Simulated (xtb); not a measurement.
**C2H6FNSi (SMILES [H]/N=C/C[SiH2]F): GFN1-xTB**

Aim: the vertical ionisation energy of C2H6FNSi at GFN1-xTB, from 2 runs. 

The results are computed with xtb 6.7.1.

17 further runs of the same task are left out: 17 set aside as unsound or not needed.

**1. The molecule**

C2H6FNSi has 11 atoms, charge 0, and is taken as a singlet. As SMILES, `[H]/N=C/C[SiH2]F`. The coordinates come from a GFN2-xTB relaxation. This is one conformer, not always the lowest.

Bond lengths: N1–C2 1.256 Å, C2–C3 1.482 Å, C3–Si4 1.908 Å, Si4–F5 1.612 Å, N1–H6 1.017 Å, C2–H7 1.100 Å, C3–H8 1.088 Å, C3–H9 1.090 Å, Si4–H10 1.455 Å, Si4–H11 1.452 Å. Some angles: N1–C2–C3 120.7°, C2–C3–Si4 110.2°, C3–Si4–F5 107.0°, N1–C2–H7 124.6°, C3–C2–H7 114.6°, C2–N1–H6 115.6°, C2–C3–H8 109.2°, C2–C3–H9 109.6°, Si4–C3–H8 109.5°, Si4–C3–H9 109.4°.

**2. Energy and gradient at GFN1-xTB**

The input, .CHRG:

```
0
```

The input, .UHF:

```
0
```

The input, coord:

```
$coord
     -2.866752325580     -0.681378548756      2.752631764914  n
     -0.890986970500      0.464154530731      2.106987937174  c
      1.117489543797     -0.850641317739      0.665542643832  c
      0.885015435946     -0.021788542217     -2.835760817136  si
      0.953158960000      3.017495778541     -3.037016649409  f
     -4.164068207397      0.370896546480      3.702993930249  h
     -0.511832320855      2.471856257317      2.487276422494  h
      0.902287532725     -2.881964620883      0.904876457516  h
      2.965263748457     -0.285802179088      1.381862228633  h
      3.128895133588     -0.852512146602     -4.189598407340  h
     -1.518451632921     -0.750315757783     -3.939776613665  h
$end
```

Run with:

```sh
xtb coord --gfn 1 --grad | tee xtb.out
```

What it wrote:

```text
* xtb version 6.7.1
   ID    Z sym.   atoms
    1    7 n      1
    2    6 c      2, 3
    3   14 si     4
    4    9 f      5
    5    1 h      6-11

           -------------------------------------------------
          |                Calculation Setup                |
           -------------------------------------------------

          program call               : xtb coord --gfn 1 --grad
          coordinate file            : coord
          omp threads                :                     1

           -------------------------------------------------
          |                 G F N 1 - x T B                 |
           -------------------------------------------------

      * Hamiltonian:
        H0-scaling (s, p, d)           1.850000    2.250000    2.000000
        zeta-weighting                 0.000000
      * Dispersion:
        s8                             2.400000
        a1                             0.630000
        a2                             5.000000
        s9                             0.000000
      * Repulsion:
        kExp                           1.500000
        rExp                           1.000000
      * Coulomb:
        alpha                          2.000000
        third order                    atomic
        anisotropic                    false
      * Halogen bond correction:
        rad-scale                      1.300000
        damping                        0.440000

          ...................................................
          :                      SETUP                      :
          :.................................................:
          :  # basis functions                  38          :
          :  # atomic orbitals                  37          :
          :  # shells                           23          :
          :  # electrons                        30          :
          :  # halogen bonds                     0          :
          :  max. iterations                   250          :
          :  Hamiltonian                  GFN1-xTB          :
          :  restarted?                      false          :
          :  GBSA solvation                  false          :
          :  PC potential                    false          :
          :  electronic temp.          300.0000000     K    :
          :  accuracy                    1.0000000          :
          :  -> integral cutoff          0.2500000E+02      :
          :  -> integral neglect         0.1000000E-07      :
          :  -> SCF convergence          0.1000000E-05 Eh   :
          :  -> wf. convergence          0.2000000E-04 e    :
          :  Broyden damping             0.4000000          :
          :  net charge                          0          :
          :  unpaired electrons                  0          :
          ...................................................

 iter      E             dE          RMSdq      gap      omega  full diag
   1    -17.8521167 -0.178521E+02  0.752E+00    4.61       0.0  T
   2    -17.8746253 -0.225086E-01  0.444E+00    4.29       1.0  T
   3    -17.8728525  0.177281E-02  0.806E-01    4.43       1.0  T
   4    -17.8767119 -0.385933E-02  0.207E-01    4.31       1.0  T
   5    -17.8769111 -0.199196E-03  0.377E-02    4.33       1.0  T
   6    -17.8769156 -0.455110E-05  0.996E-03    4.33       3.0  T
   7    -17.8769157 -0.115256E-06  0.313E-03    4.33       9.6  T
   8    -17.8769157 -0.242474E-07  0.713E-04    4.33      42.3  T
   9    -17.8769158 -0.532539E-08  0.237E-04    4.33     127.3  T
  10    -17.8769158 -0.741622E-09  0.407E-05    4.33     740.1  T
  11    -17.8769158 -0.161755E-10  0.497E-06    4.33    6069.9  T

   *** convergence criteria satisfied after 11 iterations ***

         #    Occupation            Energy/Eh            Energy/eV
      -------------------------------------------------------------
         1        2.0000           -0.8458840             -23.0177
       ...           ...                  ...                  ...
         9        2.0000           -0.5383526             -14.6493
        10        2.0000           -0.5101499             -13.8819
        11        2.0000           -0.5059939             -13.7688
        12        2.0000           -0.4815988             -13.1050
        13        2.0000           -0.4703634             -12.7992
        14        2.0000           -0.4310219             -11.7287
        15        2.0000           -0.4098710             -11.1532 (HOMO)
        16                         -0.2506740              -6.8212 (LUMO)
        17                         -0.1868077              -5.0833
        18                         -0.1737210              -4.7272
        19                         -0.1243285              -3.3832
        20                         -0.1003822              -2.7315
       ...                                ...                  ...
        37                          1.3897036              37.8158
      -------------------------------------------------------------
                  HL-Gap            0.1591970 Eh            4.3320 eV
             Fermi-level           -0.3302725 Eh           -8.9872 eV

 SCC (total)                   0 d,  0 h,  0 min,  0.020 sec
 SCC setup                      ...        0 min,  0.000 sec (  0.753%)
 Dispersion                     ...        0 min,  0.000 sec (  0.323%)
 classical contributions        ...        0 min,  0.000 sec (  0.164%)
 integral evaluation            ...        0 min,  0.005 sec ( 23.980%)
 iterations                     ...        0 min,  0.005 sec ( 25.446%)
 molecular gradient             ...        0 min,  0.010 sec ( 47.431%)
 printout                       ...        0 min,  0.000 sec (  1.728%)

         :::::::::::::::::::::::::::::::::::::::::::::::::::::
         ::                     SUMMARY                     ::
         :::::::::::::::::::::::::::::::::::::::::::::::::::::
         :: total energy             -17.712105509202 Eh    ::
         :: gradient norm              0.029219094716 Eh/a0 ::
         :: HOMO-LUMO gap              4.331969531096 eV    ::
         ::.................................................::
         :: SCC energy               -17.876915754676 Eh    ::
         :: -> electrostatic           0.031958408296 Eh    ::
         :: repulsion energy           0.168357927972 Eh    ::
         :: dispersion energy         -0.003547682498 Eh    ::
         :: halogen bond corr.         0.000000000000 Eh    ::
         :: add. restraining           0.000000000000 Eh    ::
         :: total charge               0.000000000000 e     ::
         :::::::::::::::::::::::::::::::::::::::::::::::::::::

           -------------------------------------------------
          |                Property Printout                |
           -------------------------------------------------

    * Orbital Energies and Occupations

         #    Occupation            Energy/Eh            Energy/eV
      -------------------------------------------------------------
         1        2.0000           -0.8458840             -23.0177
       ...           ...                  ...                  ...
         3        2.0000           -0.6485435             -17.6478
         4        2.0000           -0.6125188             -16.6675
         5        2.0000           -0.5889955             -16.0274
         6        2.0000           -0.5671714             -15.4335
         7        2.0000           -0.5568488             -15.1526
         8        2.0000           -0.5550277             -15.1031
         9        2.0000           -0.5383526             -14.6493
        10        2.0000           -0.5101499             -13.8819
        11        2.0000           -0.5059939             -13.7688
        12        2.0000           -0.4815988             -13.1050
        13        2.0000           -0.4703634             -12.7992
        14        2.0000           -0.4310219             -11.7287
        15        2.0000           -0.4098710             -11.1532 (HOMO)
        16                         -0.2506740              -6.8212 (LUMO)
        17                         -0.1868077              -5.0833
        18                         -0.1737210              -4.7272
        19                         -0.1243285              -3.3832
        20                         -0.1003822              -2.7315
        21                         -0.0865377              -2.3548
        22                         -0.0676623              -1.8412
        23                         -0.0644517              -1.7538
        24                         -0.0600404              -1.6338
        25                         -0.0348646              -0.9487
        26                         -0.0113526              -0.3089
       ...                                ...                  ...
        37                          1.3897036              37.8158
      -------------------------------------------------------------
                  HL-Gap            0.1591970 Eh            4.3320 eV
             Fermi-level           -0.3302725 Eh           -8.9872 eV

  Mulliken/CM5 charges         n(s)   n(p)   n(d)
     1n    -0.44352 -0.74062   1.527  3.916  0.000
     2c     0.20055  0.23602   1.029  2.771  0.000
     3c    -0.15006 -0.21152   1.024  3.126  0.000
     4si    0.40635  0.16164   1.224  1.615  0.755
     5f    -0.23509 -0.21763   1.767  5.468  0.000
     6h     0.19576  0.38246   0.804  0.000  0.000
     7h     0.00865  0.07277   0.991  0.000  0.000
     8h     0.05756  0.12055   0.942  0.000  0.000
     9h     0.05495  0.11421   0.945  0.000  0.000
    10h    -0.05256  0.03556   1.053  0.000  0.000
    11h    -0.04260  0.04655   1.043  0.000  0.000

Wiberg/Mayer (AO) data.
largest (>0.10) Wiberg bond orders for each atom

 ---------------------------------------------------------------------------
     #   Z sym  total        # sym  WBO       # sym  WBO       # sym  WBO
 ---------------------------------------------------------------------------
     1   7 n    3.001 --     2 c    1.904     6 h    0.954
     2   6 c    3.968 --     1 n    1.904     3 c    1.022     7 h    0.955
     3   6 c    3.969 --     2 c    1.022     4 si   0.974     8 h    0.933
                             9 h    0.920
     4  14 si   4.328 --     5 f    1.281     3 c    0.974    11 h    0.931
                            10 h    0.930
     5   9 f    1.321 --     4 si   1.281
     6   1 h    0.984 --     1 n    0.954
     7   1 h    0.998 --     2 c    0.955
     8   1 h    1.006 --     3 c    0.933
     9   1 h    1.003 --     3 c    0.920
    10   1 h    0.994 --     4 si   0.930
    11   1 h    0.994 --     4 si   0.931
 ---------------------------------------------------------------------------

Topologies differ in total number of bonds
Writing topology from bond orders to xtbtopo.mol

 dipole moment from electron density (au)
     X       Y       Z
   0.3959   0.1788   0.1903  total (Debye):    1.206

           -------------------------------------------------
          | TOTAL ENERGY              -17.712105509202 Eh   |
          | GRADIENT NORM               0.029219094716 Eh/α |
          | HOMO-LUMO GAP               4.331969531096 eV   |
           -------------------------------------------------

------------------------------------------------------------------------
------------------------------------------------------------------------
 total:
 * wall-time:     0 d,  0 h,  0 min,  0.035 sec
 *  cpu-time:     0 d,  0 h,  0 min,  0.033 sec
 * ratio c/w:     0.948 speedup
 SCF:
 * wall-time:     0 d,  0 h,  0 min,  0.020 sec
 *  cpu-time:     0 d,  0 h,  0 min,  0.020 sec
 * ratio c/w:     0.971 speedup
```

Standard error:

```text
normal termination of xtb
```

Wall time 0.08 s (1 thread of AMD EPYC 7R13 (Zen 3), shared host).

[end of part 1 of 2]
